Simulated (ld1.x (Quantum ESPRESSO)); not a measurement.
# An RRKJ potential for Tm, from input to tests

Task: generate the file, and judge it by its errors in other configurations, its logarithmic derivatives, its ghosts and its cutoff.

Program: ld1.x (Quantum ESPRESSO) 7.5. Reference atom: PBEsol, scalar-relativistic, spherical and spin-unpolarised. All values are calculated.

## (1) The design

The settings as typed:

```
element                        : thulium (Tm, Z = 69)
type                           : norm-conserving RRKJ (Kleinman–Bylander form)
frozen core                    : [Kr] 4d10
valence charge                 : 23
reference configuration        : 4f13 5s2 5p6 5d0 6s2 6p0
partial waves                  : 5s (bound): rc 2.05 bohr; 5d (bound, empty): rc 2.60 bohr; 4f (bound): rc 0.60 bohr; 5p (bound): rc 1.85 bohr
occupied shells without a wave : 6s
local potential                : the p channel
core correction                : a·sin(br)/r model core inside 0.55 bohr
```

An earlier all-electron run gives the scale for the radii.

All-electron outer shells of the reference configuration (PBEsol, scalar-relativistic, ld1.x):

```tsv
shell	level (eV)	outermost node (bohr)	outermost maximum (bohr)
4p	-325.97	0.26	0.49
4d	-171.48	0.24	0.50
5s	-53.42	0.59	1.10
5p	-26.94	0.64	1.26
6s	-3.89	1.49	3.33
4f	-3.14	–	0.50
6p	-1.10	1.84	4.67
5d	-0.80	0.72	2.10
```

## (2) Generating the potential

Input file Tm.in:

```
 &input
   title='Tm', zed=69., rel=1, dft='PBESOL', iswitch=3,
   config='[Xe] 4f13 5d0 6s2 6p0',
   nld=4, rlderiv=2.85, eminld=-6.0, emaxld=5.0, deld=0.02
 /
 &inputp
   pseudotype=2, tm=.false., lloc=1,
   nlcc=.true., rcore=0.55,
   file_pseudopw='Tm.UPF', file_wfcaegen='ae.wfc', file_wfcncgen='nc.wfc', file_beta='beta', file_chi='chi'
 /
4
5S  1  0   2.00   0.00  2.05  2.05  0.0
5D  3  2   0.00   0.00  2.60  2.60  0.0
4F  4  3  13.00   0.00  0.60  0.60  0.0
5P  2  1   6.00   0.00  1.85  1.85  0.0
 &test
   configts(1)='4f13 5s2 5p6 5d0 6s2 6p0'
 /
```

Command:

```
$ ld1.x < Tm.in > Tm.out
```

The output, Tm.out (without the banner and most projector matrices):

```text
     Program LD1 v.7.5
     --------------------------- All-electron run ----------------------------

     Tm
     scalar relativistic calculation

     atomic number is 69.00
     dft =PBESOL   lsd =0 sic =0 latt =0  beta=0.20 tr2=1.0E-14
     Exchange-correlation= PBESOL
                           (   1   4  10   8   0   0   0)
     mesh =1269 r(mesh) = 101.07810 a.u. xmin = -7.00 dx = 0.01250
     1 Ry =  13.60569312 eV, c = 137.03599908

     n l     nl                  e(Ry)          e(Ha)          e(eV)
     1 0     1S 1( 2.00)     -4356.1639     -2178.0819    -59268.6290
     2 0     2S 1( 2.00)      -734.9716      -367.4858     -9999.7985
     2 1     2P 1( 6.00)      -648.9680      -324.4840     -8829.6601
     3 0     3S 1( 2.00)      -165.1639       -82.5819     -2247.1691
     3 1     3P 1( 6.00)      -139.1267       -69.5634     -1892.9157
     4 0     4S 1( 2.00)       -32.5141       -16.2571      -442.3770
     4 1     4P 1( 6.00)       -23.9586       -11.9793      -325.9733
     3 2     3D 1(10.00)      -106.9820       -53.4910     -1455.5644
     5 0     5S 1( 2.00)        -3.9264        -1.9632       -53.4213
     5 1     5P 1( 6.00)        -1.9798        -0.9899       -26.9362
     4 2     4D 1(10.00)       -12.6034        -6.3017      -171.4787
     4 3     4F 1(13.00)        -0.2306        -0.1153        -3.1375
     5 2     5D 1( 0.00)        -0.0590        -0.0295        -0.8029
     6 0     6S 1( 2.00)        -0.2860        -0.1430        -3.8919
     6 1     6P 1( 0.00)        -0.0808        -0.0404        -1.0987

     final scf error:  2.8E-15 reached in  34 iterations

     Etot =  -27126.386792 Ry,  -13563.193396 Ha, -369073.294224 eV

     Ekin =   29486.387552 Ry,   14743.193776 Ha,  401182.740335 eV
     Encl =  -66686.233853 Ry,  -33343.116926 Ha, -907312.433327 eV
     Eh   =   10635.161712 Ry,    5317.580856 Ha,  144698.746561 eV
     Exc  =    -561.702202 Ry,    -280.851101 Ha,   -7642.347793 eV

     normalization and overlap integrals

     s(1S/1S) =  1.000000  <r> =   0.0200  <r2> =    0.0005  r(max) =   0.0126
     s(2S/2S) =  1.000000  <r> =   0.0849  <r2> =    0.0085  r(max) =   0.0718
     s(2P/2P) =  1.000000  <r> =   0.0754  <r2> =    0.0069  r(max) =   0.0588
     s(3S/3S) =  1.000000  <r> =   0.2210  <r2> =    0.0558  r(max) =   0.2026
     s(3P/3P) =  1.000000  <r> =   0.2204  <r2> =    0.0563  r(max) =   0.2001
     s(4S/4S) =  1.000000  <r> =   0.4979  <r2> =    0.2800  r(max) =   0.4623
     s(4P/4P) =  1.000000  <r> =   0.5286  <r2> =    0.3180  r(max) =   0.4860
     s(3D/3D) =  1.000000  <r> =   0.1999  <r2> =    0.0469  r(max) =   0.1638
     s(5S/5S) =  1.000000  <r> =   1.2301  <r2> =    1.7066  r(max) =   1.0952
     s(5P/5P) =  1.000000  <r> =   1.4734  <r2> =    2.4817  r(max) =   1.2566
     s(4D/4D) =  1.000000  <r> =   0.5718  <r2> =    0.3798  r(max) =   0.4983
     s(4F/4F) =  1.000001  <r> =   0.8111  <r2> =    0.9287  r(max) =   0.4983
     s(5D/5D) =  1.000000  <r> =   3.7196  <r2> =   18.3534  r(max) =   2.0978
     s(6S/6S) =  1.000000  <r> =   3.9540  <r2> =   17.8552  r(max) =   3.3314
     s(6P/6P) =  1.000000  <r> =   5.8078  <r2> =   39.2421  r(max) =   4.6688

     ------------------------ End of All-electron run ------------------------

     --------------------- Generating NC pseudopotential ---------------------

      Generating local pot.: lloc=1, matching radius rcloc =   1.8500

      Computing core charge for nlcc:

       r > 0.55 : true rho core
       r < 0.55 : rho core = a sin(br)/r    a= 102.81  b=   4.28

      Integrated core pseudo-charge :  23.67

      Wfc   5S  rcut= 2.046  Estimated cut-off energy=       32.35 Ry
      This function has    0 nodes for 0 < r <    2.046

      Wfc   5D  rcut= 2.627  Estimated cut-off energy=       33.42 Ry
      This function has    0 nodes for 0 < r <    2.627

      Wfc   4F  rcut= 0.601  Estimated cut-off energy=      810.08 Ry
      This function has    0 nodes for 0 < r <    0.601

     ------------------- End of pseudopotential generation -------------------

     [... the all-electron block is printed once more ...]


     Computing logarithmic derivative in   2.84956
     Message from routine compute phi:
     negative determinant

      ld=  -0.179804 f2ae  0.085005 faenor  0.574382

       Warning: n=4, l=3 expected 0 nodes, found 1
       Setting wfc to zero for this iteration
       (This warning will only be printed once per wavefunction)

       Warning: n=1, l=0 expected 0 nodes, found 1
       Setting wfc to zero for this iteration
       (This warning will only be printed once per wavefunction)

     Computing logarithmic derivative in   2.84956
     Computing the partial wave expansion
     R is outside the sphere for l=    0 j= 0.00
       no projector for channel:   1
     R is outside the sphere for l=    2 j= 0.00
     R is outside the sphere for l=    3 j= 0.00

     ---------------------- Testing the pseudopotential ----------------------

     Tm
     scalar relativistic calculation

     atomic number is 69.00   valence charge is 23.00
     dft =PBESOL   lsd =0 sic =0 latt =0  beta=0.20 tr2=1.0E-14
     mesh =1269 r(mesh) = 101.07810 xmin = -7.00 dx = 0.01250

     n l     nl             e AE (Ry)        e PS (Ry)    De AE-PS (Ry)
     4 3     4F   1(13.00)       -0.23060       -0.23060        0.00000
     1 0     5S   1( 2.00)       -3.92639       -3.92639       -0.00000
     2 1     5P   1( 6.00)       -1.97978       -1.97978        0.00001
     3 2     5D   1( 0.00)       -0.05901       -0.05901       -0.00000
     2 0     6S   1( 2.00)       -0.28605       -0.27113       -0.01492  !
     3 1     6P   1( 0.00)       -0.08075       -0.08233        0.00157

     eps = 6.5E-15  iter = 32

     Etot =  -27126.386792 Ry,  -13563.193396 Ha, -369073.294224 eV
     Etotps =  -518.306416 Ry,    -259.153208 Ha,   -7051.918039 eV

     Ekin =     619.910236 Ry,     309.955118 Ha,    8434.308431 eV
     Encl =    -894.874824 Ry,    -447.437412 Ha,  -12175.392244 eV
     Ehrt =     423.857929 Ry,     211.928965 Ha,    5766.880912 eV
     Ecxc =    -139.115297 Ry,     -69.557648 Ha,   -1892.760039 eV
     (Ecc =     -77.842181 Ry,     -38.921090 Ha,   -1059.096825 eV)
     Epseu=    -528.084459 Ry,    -264.042230 Ha,   -7184.955099 eV

     ---------------------- End of pseudopotential test ----------------------
```

Wall time 2.8 s (1 thread of Neoverse-V1, shared host). (Generation and the later configuration tests together.)

All-electron and pseudo partial waves u(r) = r·R(r), from the program's wave files:

| r (bohr) | 5s AE | 5s PS |
| --- | --- | --- |
| 0.130 | 0.2822 | 0.1489 |
| 0.260 | -0.0692 | 0.2977 |
| 0.390 | -0.5624 | 0.4447 |
| 0.520 | -0.2865 | 0.5858 |
| 0.650 | 0.2477 | 0.7143 |
| 0.780 | 0.6910 | 0.8217 |
| 0.910 | 0.9532 | 0.8991 |
| 1.040 | 1.0560 | 0.9398 |
| 1.170 | 1.0483 | 0.9402 |
| 1.300 | 0.9749 | 0.9018 |
| 1.430 | 0.8688 | 0.8309 |
| 1.560 | 0.7517 | 0.7376 |
| 1.690 | 0.6367 | 0.6337 |
| 1.820 | 0.5307 | 0.5307 |
| 1.950 | 0.4369 | 0.4370 |
| 2.080 | 0.3563 | 0.3563 |
| 2.210 | 0.2884 | 0.2884 |
| 2.340 | 0.2321 | 0.2321 |
| 2.470 | 0.1858 | 0.1858 |
| 2.600 | 0.1482 | 0.1482 |
| 2.730 | 0.1178 | 0.1178 |
| 2.860 | 0.0935 | 0.0935 |
| 2.990 | 0.0740 | 0.0740 |
| 3.120 | 0.0584 | 0.0584 |
| 3.250 | 0.0461 | 0.0461 |
| 3.380 | 0.0363 | 0.0363 |

## (3) Testing the new file in other configurations

Input file Tm.test.in:

```
 &input
   title='Tm', zed=69., rel=1, dft='PBESOL', iswitch=2,
   config='[Xe] 4f13 5d0 6s2 6p0'
 /
 &test
   file_pseudo='Tm.UPF', nconf=8,
   configts(1)='4f13 5s2 5p6 5d0 6s2 6p0',
   configts(2)='4f13 5s2 5p6 5d0 6s1 6p0',
   configts(3)='4f13 5s2 5p6 5d0 6s0 6p0',
   configts(4)='4f12 5s2 5p6 5d0 6s0 6p0',
   configts(5)='4f13 5s2 5p6 5d0 6s0 6p1',
   configts(6)='4f12 5s2 5p6 5d1 6s2 6p0',
   configts(7)='4f13 5s2 5p6 5d0.5 6s1.5 6p0',
   configts(8)='4f13 5s2 5p6 5d1 6s1 6p0'
 /
```

Command:

```
$ ld1.x < Tm.test.in > Tm.test.out
```

Tm.test.out, the pseudopotential blocks, each with the warnings that came before it:

```text
     ---------------------- Testing the pseudopotential ----------------------

     Tm
     scalar relativistic calculation

     atomic number is 69.00   valence charge is 23.00
     dft =PBESOL   lsd =0 sic =0 latt =0  beta=0.20 tr2=1.0E-14
     mesh =1269 r(mesh) = 101.07810 xmin = -7.00 dx = 0.01250

     n l     nl             e AE (Ry)        e PS (Ry)    De AE-PS (Ry)
     4 3     4F   1(13.00)       -0.23060       -0.23060        0.00000
     1 0     5S   1( 2.00)       -3.92639       -3.92639       -0.00000
     2 1     5P   1( 6.00)       -1.97978       -1.97978        0.00001
     3 2     5D   1( 0.00)       -0.05901       -0.05901       -0.00000
     2 0     6S   1( 2.00)       -0.28605       -0.27113       -0.01492  !
     3 1     6P   1( 0.00)       -0.08075       -0.08233        0.00157

     eps = 5.2E-15  iter = 17

     Etot =  -27126.386792 Ry,  -13563.193396 Ha, -369073.294222 eV
     Etotps =  -518.306416 Ry,    -259.153208 Ha,   -7051.918046 eV

     Ekin =     619.910236 Ry,     309.955118 Ha,    8434.308429 eV
     Encl =    -894.874823 Ry,    -447.437412 Ha,  -12175.392229 eV
     Ehrt =     423.857928 Ry,     211.928964 Ha,    5766.880902 eV
     Ecxc =    -139.115297 Ry,     -69.557648 Ha,   -1892.760039 eV
     (Ecc =     -77.842181 Ry,     -38.921090 Ha,   -1059.096825 eV)
     Epseu=    -528.084460 Ry,    -264.042230 Ha,   -7184.955110 eV

     ---------------------- End of pseudopotential test ----------------------

     ---------------------- Testing the pseudopotential ----------------------

     Tm
     [...]
     n l     nl             e AE (Ry)        e PS (Ry)    De AE-PS (Ry)
     4 3     4F   1(13.00)       -0.72063       -0.71686       -0.00377
     1 0     5S   1( 2.00)       -4.42226       -4.41646       -0.00580  !
     2 1     5P   1( 6.00)       -2.47462       -2.46925       -0.00537  !
     3 2     5D   1( 0.00)       -0.48335       -0.49084        0.00749  !
     2 0     6S   1( 1.00)       -0.67266       -0.67198       -0.00068
     3 1     6P   1( 0.00)       -0.40139       -0.14861       -0.25278  !

     eps = 7.2E-15  iter = 16

     Etot =  -27125.911259 Ry,  -13562.955630 Ha, -369066.824272 eV
     Etotps =  -517.839800 Ry,    -258.919900 Ha,   -7045.569406 eV
     dEtot_ae =       0.475533 Ry
     dEtot_ps =       0.466616 Ry,   Delta E=       0.008916 Ry

     [...]
     ---------------------- End of pseudopotential test ----------------------

     ---------------------- Testing the pseudopotential ----------------------

     Tm
     [...]
     n l     nl             e AE (Ry)        e PS (Ry)    De AE-PS (Ry)
     4 3     4F   1(13.00)       -1.29225       -1.28011       -0.01214  !
     1 0     5S   1( 2.00)       -5.00173       -4.98392       -0.01781  !
     2 1     5P   1( 6.00)       -3.04993       -3.03421       -0.01572  !
     3 2     5D   1( 0.00)       -0.98175       -0.99535        0.01360  !
     2 0     6S   1( 0.00)       -1.09336       -1.11847        0.02510  !
     3 1     6P   1( 0.00)       -0.75031       -0.39218       -0.35813  !

     eps = 6.4E-15  iter = 17

     Etot =  -27125.030639 Ry,  -13562.515320 Ha, -369054.842832 eV
     Etotps =  -516.947306 Ry,    -258.473653 Ha,   -7033.426403 eV
     dEtot_ae =       1.356152 Ry
     dEtot_ps =       1.359111 Ry,   Delta E=      -0.002959 Ry

     [...]
     ---------------------- End of pseudopotential test ----------------------

     Warning: n=4, l=3 expected 0 nodes, found 1
     ---------------------- Testing the pseudopotential ----------------------

     Tm
     [...]
     n l     nl             e AE (Ry)        e PS (Ry)    De AE-PS (Ry)
     4 3     4F   1(12.00)       -2.63062       -2.63121        0.00059
     1 0     5S   1( 2.00)       -6.16866       -6.16154       -0.00712  !
     2 1     5P   1( 6.00)       -4.13715       -4.10880       -0.02835  !
     3 2     5D   1( 0.00)       -1.83583       -1.82390       -0.01193  !
     2 0     6S   1( 0.00)       -1.74596       -1.75791        0.01195  !
     3 1     6P   1( 0.00)       -1.30062       -1.39623        0.09561  !

     eps = 6.9E-15  iter = 18

     Etot =  -27123.085688 Ry,  -13561.542844 Ha, -369028.380419 eV
     Etotps =  -515.012907 Ry,    -257.506453 Ha,   -7007.107563 eV
     dEtot_ae =       3.301104 Ry
     dEtot_ps =       3.293510 Ry,   Delta E=       0.007594 Ry

     [...]
     ---------------------- End of pseudopotential test ----------------------

     ---------------------- Testing the pseudopotential ----------------------

     Tm
     [...]
     n l     nl             e AE (Ry)        e PS (Ry)    De AE-PS (Ry)
     4 3     4F   1(13.00)       -0.82795       -0.80038       -0.02756  !
     1 0     5S   1( 2.00)       -4.53416       -4.50160       -0.03256  !
     2 1     5P   1( 6.00)       -2.58434       -2.55364       -0.03070  !
     3 2     5D   1( 0.00)       -0.56176       -0.55297       -0.00879  !
     2 0     6S   1( 0.00)       -0.73086       -0.71765       -0.01321  !
     3 1     6P   1( 1.00)       -0.45908       -0.46787        0.00879  !

     eps = 6.4E-15  iter = 16

     Etot =  -27125.639935 Ry,  -13562.819968 Ha, -369063.132724 eV
     Etotps =  -517.593656 Ry,    -258.796828 Ha,   -7042.220442 eV
     dEtot_ae =       0.746856 Ry
     dEtot_ps =       0.712761 Ry,   Delta E=       0.034096 Ry

     [...]
     ---------------------- End of pseudopotential test ----------------------

     ---------------------- Testing the pseudopotential ----------------------

     Tm
     [...]
     n l     nl             e AE (Ry)        e PS (Ry)    De AE-PS (Ry)
     4 3     4F   1(12.00)       -0.70535       -0.73593        0.03059  !
     1 0     5S   1( 2.00)       -4.24002       -4.26445        0.02443  !
     2 1     5P   1( 6.00)       -2.23463       -2.23304       -0.00160
     3 2     5D   1( 1.00)       -0.14650       -0.13988       -0.00661  !
     2 0     6S   1( 2.00)       -0.33151       -0.31085       -0.02066  !
     3 1     6P   1( 0.00)       -0.09651       -0.09800        0.00149

     eps = 4.8E-15  iter = 16

     Etot =  -27126.022825 Ry,  -13563.011413 Ha, -369068.342209 eV
     Etotps =  -517.929404 Ry,    -258.964702 Ha,   -7046.788528 eV
     dEtot_ae =       0.363966 Ry
     dEtot_ps =       0.377013 Ry,   Delta E=      -0.013046 Ry

     [...]
     ---------------------- End of pseudopotential test ----------------------

     ---------------------- Testing the pseudopotential ----------------------

     Tm
     [...]
     n l     nl             e AE (Ry)        e PS (Ry)    De AE-PS (Ry)
     4 3     4F   1(13.00)       -0.21204       -0.20912       -0.00292
     1 0     5S   1( 2.00)       -3.90498       -3.90036       -0.00462
     2 1     5P   1( 6.00)       -1.96051       -1.95482       -0.00569  !
     3 2     5D   1( 0.50)       -0.05411       -0.05218       -0.00192
     2 0     6S   1( 1.50)       -0.28303       -0.26860       -0.01443  !
     3 1     6P   1( 0.00)       -0.08343       -0.08404        0.00062

     eps = 8.2E-15  iter = 18

     Etot =  -27126.272839 Ry,  -13563.136419 Ha, -369071.743816 eV
     Etotps =  -518.199195 Ry,    -259.099597 Ha,   -7050.459218 eV
     dEtot_ae =       0.113953 Ry
     dEtot_ps =       0.107222 Ry,   Delta E=       0.006731 Ry

     [...]
     ---------------------- End of pseudopotential test ----------------------

     ---------------------- Testing the pseudopotential ----------------------

     Tm
     [...]
     n l     nl             e AE (Ry)        e PS (Ry)    De AE-PS (Ry)
     4 3     4F   1(13.00)       -0.20260       -0.19731       -0.00529  !
     1 0     5S   1( 2.00)       -3.89316       -3.88464       -0.00852  !
     2 1     5P   1( 6.00)       -1.95052       -1.93994       -0.01058  !
     3 2     5D   1( 1.00)       -0.05458       -0.05134       -0.00324
     2 0     6S   1( 1.00)       -0.28409       -0.27053       -0.01356  !
     3 1     6P   1( 0.00)       -0.08869       -0.08857       -0.00012

     eps = 9.2E-15  iter = 17

     Etot =  -27126.158295 Ry,  -13563.079148 Ha, -369070.185371 eV
     Etotps =  -518.090248 Ry,    -259.045124 Ha,   -7048.976924 eV
     dEtot_ae =       0.228496 Ry
     dEtot_ps =       0.216169 Ry,   Delta E=       0.012328 Ry

     [...]
     ---------------------- End of pseudopotential test ----------------------
```

Excitation and ionisation energies from 4f13 5s2 5p6 5d0 6s2 6p0, with the error of the potential. A star marks tests that logged a warning.

```csv
valence configuration,charge,ΔE all-electron (eV),error AE − PS (meV)
4f13 5s2 5p6 5d0 6s1 6p0,+1,6.470,+121
4f13 5s2 5p6 5d0 6s0 6p0,+2,18.451,-40
4f12 5s2 5p6 5d0 6s0 6p0 *,+3,44.914,+103
4f13 5s2 5p6 5d0 6s0 6p1,+1,10.161,+464
4f12 5s2 5p6 5d1 6s2 6p0,0,4.952,-177
4f13 5s2 5p6 5d0.5 6s1.5 6p0,0,1.550,+92
4f13 5s2 5p6 5d1 6s1 6p0,0,3.109,+168
```

## (4) Scattering by logarithmic derivatives

Taken from the files of the generation run. The phase is arctan(r·u′/u) with u = r·R, unwrapped, with energies in Ry. A pole is an energy at which the radial function vanishes at the test radius. The pseudo phase is shifted by a multiple of π to meet the all-electron one at the reference energy. Levels narrower than the energy grid can be missing from the poles. The last column is the largest difference on the grid between −1 and +1 Ry.

```tsv
channel	radius (bohr)	reference (Ry)	poles AE	poles PS	window around the reference with phases within 0.05 rad (Ry)	largest difference near zero (rad)
s	2.85	-3.93	-3.89, 2.45	-3.89, 2.60	below -0.5	0.196
p	2.85	-1.98	-1.84, 3.91	-1.84, 3.57	below 0.5	0.101
d	2.85	-0.06	0.81	0.82	below 2.8	0.001
f	2.85	-0.23	-0.20, 3.80	-0.20, 3.95	below 1.8	0.002
```

Phases (rad) along the scan:

| E (Ry) | s AE | s PS | p AE | p PS |
| --- | --- | --- | --- | --- |
| -6.00 | 1.413 | 1.413 | 1.418 | 1.418 |
| -5.48 | 1.403 | 1.403 | 1.410 | 1.410 |
| -4.96 | 1.389 | 1.389 | 1.400 | 1.400 |
| -4.44 | 1.363 | 1.364 | 1.387 | 1.387 |
| -3.92 | -1.437 | -1.437 | 1.370 | 1.370 |
| -3.40 | -1.759 | -1.758 | 1.346 | 1.346 |
| -2.88 | -1.793 | -1.792 | 1.303 | 1.302 |
| -2.36 | -1.829 | -1.827 | 1.149 | 1.148 |
| -1.84 | -1.879 | -1.874 | -1.573 | -1.574 |
| -1.32 | -1.959 | -1.950 | -1.766 | -1.767 |
| -0.80 | -2.122 | -2.096 | -1.848 | -1.850 |
| -0.28 | -2.579 | -2.477 | -1.948 | -1.954 |
| 0.24 | -3.736 | -3.540 | -2.135 | -2.157 |
| 0.76 | -4.341 | -4.268 | -2.650 | -2.751 |
| 1.28 | -4.542 | -4.507 | -3.774 | -3.905 |
| 1.80 | -4.639 | -4.617 | -4.320 | -4.377 |
| 2.32 | -4.700 | -4.684 | -4.512 | -4.547 |
| 2.84 | -4.747 | -4.735 | -4.607 | -4.635 |
| 3.36 | -4.788 | -4.781 | -4.667 | -4.693 |
| 3.88 | -4.832 | -4.832 | -4.710 | -4.739 |
| 4.40 | -4.888 | -4.906 | -4.747 | -4.781 |
| 4.92 | -4.971 | -5.056 | -4.782 | -4.828 |

## (5) Cutoff and ghost test in a Bessel basis

A separate test, outside the generator: the pseudo-atom's Hamiltonian at the reference potential is diagonalised in spherical Bessel functions j_l(qr) that vanish at 20 bohr, with q² up to the cutoff.

Even at 400 Ry an occupied level stays 136 mRy from its reference, so no cutoffs are read. The ghost test is not conclusive.

## (6) Outcome

```
                                                quantity                                   value
                                                 cutoffs                          not determined
                                            bound ghosts                          not determined
                       largest miss of a reference level                            203 meV (6s)
                            largest test error (AE − PS)  +464 meV, for 4f13 5s2 5p6 5d0 6s0 6p1
largest phase difference near zero energy, channels read                               0.196 rad
```

**Reading.** Already in the reference configuration the 6s level is off by 203 meV; it has no partial wave or projector of its own. By total energies transferability is poor: the largest error is 464 meV on 10.2 eV, for 4f13 5s2 5p6 5d0 6s0 6p1. Even at 400 Ry an occupied level stays 136 mRy from its reference, so no cutoffs are read. Ghosts could not be judged. Near zero energy the largest phase difference among the channels read is 0.20 rad, in the s channel.
